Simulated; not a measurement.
From input file to script: Cl2F2Zr, SMILES [F][Zr]([F])([Cl])[Cl] in the program.

```yaml
crystal:
  periodic: [false, false, false]
  atoms:
    - { symbol: F, position_ang: [0.7161, -0.7227, 2.3416] }
    - { symbol: Zr, position_ang: [-0.3395, 0.0951, 0.2239] }
    - { symbol: F, position_ang: [1.2277, -1.3782, -1.1203] }
    - { symbol: Cl, position_ang: [-2.2177, -0.4049, -1.2365] }
    - { symbol: Cl, position_ang: [0.6632, 2.3372, -0.2502] }
basis:
  gaussian:
    orbitals: def2-SVP
correlation:
  method: mp2
output:
  orbitals: {}
```

`energy_cl2f2zr.py`
```python
from pathlib import Path
import argparse

import dft as az

parser = argparse.ArgumentParser(description="Single point of Cl2F2Zr in a Gaussian basis.")
parser.add_argument("--basis-set", required=True, help="Gaussian basis set")
parser.add_argument("--method", default="mp2", help="wavefunction method")
args = parser.parse_args()

cl2f2zr = (
    az.Crystal.molecule()
    .atom("F", (0.7161, -0.7227, 2.3416))
    .atom("Zr", (-0.3395, 0.0951, 0.2239))
    .atom("F", (1.2277, -1.3782, -1.1203))
    .atom("Cl", (-2.2177, -0.4049, -1.2365))
    .atom("Cl", (0.6632, 2.3372, -0.2502))
)

setup = (
    cl2f2zr.calculation()
    .basis(gaussian=args.basis_set)
    .correlation(args.method)
    .orbitals()
)
res = setup.run(threads=1, backend="cpu", runs_dir="cl2f2zr_runs")
report = res.report

print(f"E = {report['free_energy_ev']:.6f} eV = {report['free_energy_ev'] / 27.211386246:.7f} Ha")
print("converged:", report["converged"], " doubts:", report["published_state_doubts"] or "none")

print("correlation energy", round(report["free_energy_ev"] - report["reference_energy_ev"], 5), "eV")
cluster = report["correlation"].get("coupled_cluster")
if cluster:
    print("cycles", cluster["cycles"], " T1 diagnostic", round(cluster["t1_diagnostic"], 4), " largest double", round(cluster["largest_double"], 4))

state = report["mean_field"]["state"]
print(f"mean field: {state['energy']['hartree']:.7f} Ha, <S^2> = {abs(state['spin_squared']):.4f}, stability: {state.get('stability', {}).get('kind')}")

lines = Path(report["orbitals_path"]).read_text().splitlines()
field_of = lambda key: [line.split("=")[1].strip() for line in lines if line.startswith(key)]
orbitals = [(27.211386 * float(e), s, float(n)) for e, s, n in zip(field_of("Ene="), field_of("Spin="), field_of("Occup="))]
homo = max(e for e, _, n in orbitals if n > 0.5)
lumo = min(e for e, _, n in orbitals if n < 0.5)
print(f"HOMO {homo:.3f} eV, LUMO {lumo:.3f} eV, gap {lumo - homo:.3f} eV")
```

```console
$ python energy_cl2f2zr.py --basis-set def2-SVP
E = -31699.743119 eV = -1164.9440728 Ha
converged: True  doubts: none
correlation energy -24.08827 eV
mean field: -1164.0588453 Ha, <S^2> = 0.0000, stability: minimum
HOMO -13.874 eV, LUMO -2.270 eV, gap 11.603 eV
```

Caveats:
- Total energies depend on the basis set; only differences at equal settings carry meaning.
- The geometry is a force-field or estimated start, not a minimum of this method, and the basis set is short of its limit.
- Levels such as HOMO and LUMO are orbital energies: in Hartree-Fock the gap is too wide and the LUMO hangs on the basis.
- S² is that of the Hartree-Fock reference.
- It ran for 2.2 s on 1 thread of Arm Neoverse V1, on a shared host, peak memory 0.22 GiB.

(Lines on the test bed's own set-up are left out of the output.)
